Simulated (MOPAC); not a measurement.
# PM7 (COSMO chloroform) run of C4HF5 (SMILES FC1=C(F)C(F)(F)C1F)

Aim: the energy difference between two shapes of C4HF5 at PM7 (COSMO chloroform), from 2 runs. 

The calculation is run with MOPAC 23.2.5.

3 further runs of the same task are left out: 1 that didn't finish, 2 set aside as unsound or not needed.

### 1 Starting point

C4HF5: 10 atoms, total charge 0, spin state singlet. As SMILES, `FC1=C(F)C(F)(F)C1F`. Geometry: a rough force-field guess.

Bond lengths: F1–C2 1.354 Å, C2–C3 1.344 Å, C3–F4 1.303 Å, C3–C5 1.549 Å, C5–F6 1.363 Å, C5–F7 1.392 Å, C2–C8 1.554 Å, C5–C8 1.531 Å, C8–F9 1.318 Å, C8–H10 1.084 Å. Some angles: F1–C2–C3 134.2°, F1–C2–C8 131.9°, C3–C2–C8 93.9°, C2–C3–F4 136.0°, C2–C3–C5 92.9°, F4–C3–C5 130.5°, C3–C5–F6 116.5°, C3–C5–F7 117.9°, C3–C5–C8 87.1°, F6–C5–F7 105.1°.

### 2 The charge distribution at PM7 (COSMO chloroform)

Input file mol.sdf:

```

     RDKit          3D

 10 10  0  0  0  0  0  0  0  0999 V2000
   -1.4259   -1.9681    0.6490 F   0  0  0  0  0  0  0  0  0  0  0  0
   -0.7225   -0.8529    0.3410 C   0  0  0  0  0  0  0  0  0  0  0  0
   -0.7373    0.4163    0.7836 C   0  0  0  0  0  0  0  0  0  0  0  0
   -1.3643    1.0770    1.7153 F   0  0  0  0  0  0  0  0  0  0  0  0
    0.4697    0.8223   -0.0989 C   0  0  0  0  0  0  0  0  0  0  0  0
    0.2561    1.8229   -1.0000 F   0  0  0  0  0  0  0  0  0  0  0  0
    1.6593    1.1592    0.5404 F   0  0  0  0  0  0  0  0  0  0  0  0
    0.4551   -0.6085   -0.6433 C   0  0  2  0  0  0  0  0  0  0  0  0
    0.1628   -0.7354   -1.9225 F   0  0  0  0  0  0  0  0  0  0  0  0
    1.3301   -1.1839   -0.3617 H   0  0  0  0  0  0  0  0  0  0  0  0
  2  1  1  0
  3  2  2  0
  4  3  1  0
  5  3  1  0
  6  5  1  0
  7  5  1  0
  8  5  1  0
  8  2  1  0
  9  8  1  0
  8 10  1  1
M  END
$$$$
```

Input file input.mop:

```
PM7 MULLIK 1SCF PRTINT CHARGE=0 EPS=4.71 AUX(PRECISION=9) THREADS=1


F    0.000000  1    0.000000  1    0.000000  1     0   0   0
C    1.353997  1    0.000000  1    0.000000  1     1   0   0
C    1.344240  1  134.190018  1    0.000000  1     2   1   0
F    1.302965  1  136.013555  1    4.365637  1     3   2   1
C    1.549352  1   92.940413  1  176.006798  1     3   2   1
F    1.363381  1  116.533963  1  120.548626  1     5   3   2
F    1.391889  1  117.880275  1  246.898323  1     5   3   2
C    1.530939  1   87.146209  1    1.992129  1     5   3   2
F    1.318293  1  115.921090  1  114.780520  1     8   5   3
H    1.084439  1  113.319377  1  246.798212  1     8   5   3
```

Run with:

```console
$ obabel mol.sdf -omopin -xk "PM7 MULLIK 1SCF PRTINT CHARGE=0 EPS=4.71 AUX(PRECISION=9) THREADS=1" -O input.mop
$ mopac input.mop
```

input.out:

```text
MOPAC v23.2.5
PM7 CALCULATION RESULTS
[...]
           Empirical Formula: C4 H F5  =    10 atoms
      MOLECULAR POINT GROUP   :   C1
[...]
     SCF FIELD WAS ACHIEVED
[...]
          FINAL HEAT OF FORMATION =       -174.00808 KCAL/MOL =    -728.04982 KJ/MOL
          VAN DER WAALS AREA      =        136.68 SQUARE ANGSTROMS
          DIELECTRIC ENERGY       =         -0.08134 EV
          COSMO AREA              =        136.68 SQUARE ANGSTROMS
          COSMO VOLUME            =        126.82 CUBIC ANGSTROMS
          IONIZATION POTENTIAL    =         11.411271 EV
          HOMO LUMO ENERGIES (EV) =        -11.411 -0.864
          NO. OF FILLED LEVELS    =         26
          MOLECULAR WEIGHT        =        144.0439         POINT GROUP:  C1
[...]
                             CARTESIAN COORDINATES
   1    F        0.000000000     0.000000000     0.000000000
   2    C        1.353997000     0.000000000     0.000000000
   3    C        2.290986309     0.963863171     0.000000000
   4    F        2.297498307     2.264989887     0.068881451
   5    C        3.453164417    -0.055069208     0.107751902
   6    F        4.371307166    -0.040538110    -0.900023118
   7    F        4.203219010    -0.065290223     1.280214535
   8    C        2.390958654    -1.156295041     0.054886003
   9    F        2.425575382    -1.939958970    -1.004627548
  10    H        2.307543483    -1.717009470     0.979358384
[...]
              NET ATOMIC CHARGES AND DIPOLE CONTRIBUTIONS
  ATOM NO.   TYPE          CHARGE      No. of ELECS.   s-Pop       p-Pop
    1          F          -0.087644        7.0876     1.97152     5.11613
    2          C           0.071196        3.9288     1.13327     2.79554
    3          C           0.029022        3.9710     1.12431     2.84667
    4          F          -0.079132        7.0791     1.96481     5.11432
    5          C           0.315914        3.6841     1.15566     2.52843
    6          F          -0.156618        7.1566     1.97223     5.18439
    7          F          -0.175022        7.1750     1.97529     5.19973
    8          C           0.020876        3.9791     1.11890     2.86022
    9          F          -0.137162        7.1372     1.96620     5.17096
   10          H           0.198570        0.8014     0.80143
 DIPOLE           X         Y         Z       TOTAL
 POINT-CHG.    -0.830    -1.200     1.340     1.981
 HYBRID        -0.103     0.414    -0.188     0.467
 SUM           -0.934    -0.786     1.152     1.678
[...]
 * JOB ENDED NORMALLY *
[...]
```

Wall time 0.04 s (1 thread of Arm Neoverse N1, shared host).

Atomic charges (e):

```csv
atom,program's own,Mulliken
F1,-0.088,-0.095
C2,+0.071,+0.072
C3,+0.029,+0.034
F4,-0.079,-0.088
C5,+0.316,+0.327
F6,-0.157,-0.164
F7,-0.175,-0.182
C8,+0.021,-0.029
F9,-0.137,-0.145
H10,+0.199,+0.269
```

### 3 The distorted shape, same level

Input file mol.sdf:

```

     RDKit          3D

 10 10  0  0  0  0  0  0  0  0999 V2000
   -1.5662   -1.9522    0.5145 F   0  0  0  0  0  0  0  0  0  0  0  0
   -0.6246   -0.8333    0.2997 C   0  0  0  0  0  0  0  0  0  0  0  0
   -0.8120    0.4308    0.8622 C   0  0  0  0  0  0  0  0  0  0  0  0
   -1.3416    1.1166    1.7206 F   0  0  0  0  0  0  0  0  0  0  0  0
    0.4332    1.0575    0.0373 C   0  0  0  0  0  0  0  0  0  0  0  0
    0.2349    1.8450   -1.0147 F   0  0  0  0  0  0  0  0  0  0  0  0
    1.5341    1.2131    0.5748 F   0  0  0  0  0  0  0  0  0  0  0  0
    0.5105   -0.7817   -0.6074 C   0  0  2  0  0  0  0  0  0  0  0  0
    0.2646   -0.8112   -1.9729 F   0  0  0  0  0  0  0  0  0  0  0  0
    1.3474   -1.3829   -0.3911 H   0  0  0  0  0  0  0  0  0  0  0  0
  2  1  1  0
  3  2  2  0
  4  3  1  0
  5  3  1  0
  6  5  1  0
  7  5  1  0
  8  5  1  0
  8  2  1  0
  9  8  1  0
  8 10  1  1
M  END
$$$$
```

Input file c4hf5.mop:

```
PM7 PRTINT 1SCF EPS=4.71 MULLIK THREADS=1 AUX(PRECISION=6)


F    0.000000  1    0.000000  1    0.000000  1     0   0   0
C    1.478069  1    0.000000  1    0.000000  1     1   0   0
C    1.396236  1  122.772923  1    0.000000  1     2   1   0
F    1.219692  1  148.306714  1   20.476386  1     3   2   1
C    1.619795  1   92.403756  1  186.948164  1     3   2   1
F    1.328978  1  121.176836  1  104.628939  1     5   3   2
F    1.234949  1  120.823325  1  260.048195  1     5   3   2
C    1.453941  1  127.943137  1  187.872906  1     2   1   3
F    1.387778  1  118.345533  1   66.395817  1     8   2   1
H    1.052914  1  118.171172  1  290.725757  1     8   2   1
```

Run with:

```console
$ obabel mol.sdf -omopin -xk "PM7 PRTINT 1SCF EPS=4.71 MULLIK THREADS=1 AUX(PRECISION=6)" -O c4hf5.mop
$ mopac c4hf5.mop
```

c4hf5.out:

```text
MOPAC v23.2.5
PM7 CALCULATION RESULTS
[...]
           Empirical Formula: C4 H F5  =    10 atoms
      MOLECULAR POINT GROUP   :   C1
[...]
     SCF FIELD WAS ACHIEVED
[...]
          FINAL HEAT OF FORMATION =       -129.05811 KCAL/MOL =    -539.97915 KJ/MOL
          VAN DER WAALS AREA      =        138.12 SQUARE ANGSTROMS
          DIELECTRIC ENERGY       =         -0.08561 EV
          COSMO AREA              =        138.12 SQUARE ANGSTROMS
          COSMO VOLUME            =        128.47 CUBIC ANGSTROMS
          IONIZATION POTENTIAL    =         11.078222 EV
          HOMO LUMO ENERGIES (EV) =        -11.078 -1.016
          NO. OF FILLED LEVELS    =         26
          MOLECULAR WEIGHT        =        144.0439         POINT GROUP:  C1
[...]
                             CARTESIAN COORDINATES
   1    F        0.000000000     0.000000000     0.000000000
   2    C        1.478069000     0.000000000     0.000000000
   3    C        2.233866783     1.173986660     0.000000000
   4    F        2.290891162     2.371545797     0.224162683
   5    C        3.621409574     0.361501292    -0.195776334
   6    F        4.244103210     0.336168600    -1.369570786
   7    F        4.362412727     0.133799104     0.765558713
   8    C        2.372066953    -1.135801415    -0.157058067
   9    F        2.391526422    -1.795102591    -1.378070379
  10    H        2.418669043    -1.843104946     0.621516175
[...]
              NET ATOMIC CHARGES AND DIPOLE CONTRIBUTIONS
  ATOM NO.   TYPE          CHARGE      No. of ELECS.   s-Pop       p-Pop
    1          F          -0.157732        7.1577     1.98254     5.17519
    2          C           0.079230        3.9208     1.14639     2.77438
    3          C           0.102306        3.8977     1.13237     2.76533
    4          F          -0.056230        7.0562     1.95132     5.10491
    5          C           0.339136        3.6609     1.21015     2.45071
    6          F          -0.152105        7.1521     1.96815     5.18396
    7          F          -0.133631        7.1336     1.95294     5.18069
    8          C          -0.020695        4.0207     1.16081     2.85988
    9          F          -0.182721        7.1827     1.97366     5.20906
   10          H           0.182442        0.8176     0.81756
 DIPOLE           X         Y         Z       TOTAL
 POINT-CHG.     0.825     0.267     1.899     2.088
 HYBRID        -0.131     0.367    -0.170     0.425
 SUM            0.694     0.634     1.729     1.968
[...]
 * JOB ENDED NORMALLY *
[...]
```

Run time: 0.04 s. Hardware: 1 thread of Arm Neoverse N1, shared host.

Atomic charges (e):

```csv
atom,program's own,Mulliken
F1,-0.158,-0.162
C2,+0.079,+0.081
C3,+0.102,+0.110
F4,-0.056,-0.072
C5,+0.339,+0.360
F6,-0.152,-0.163
F7,-0.134,-0.151
C8,-0.021,-0.064
F9,-0.183,-0.191
H10,+0.182,+0.251
```

### 4 Summary of results

At PM7 (COSMO chloroform):

| quantity | value |
| --- | --- |
| first shape: dipole moment | 1.68 D |
| first shape: HOMO energy | -11.41 eV |
| first shape: LUMO energy | -0.86 eV |
| first shape: HOMO–LUMO gap | 10.55 eV |
| first shape: heat of formation | -174.0 kcal/mol |
| distorted shape: dipole moment | 1.97 D |
| distorted shape: HOMO energy | -11.08 eV |
| distorted shape: LUMO energy | -1.02 eV |
| distorted shape: HOMO–LUMO gap | 10.06 eV |
| distorted shape: heat of formation | -129.1 kcal/mol |
| energy change with the atoms displaced | 1.949 eV |

What this shows: With the atoms displaced the energy rises by 1.95 eV (45 kcal/mol). The first shape isn't relaxed at this level, so the change isn't measured from a minimum.
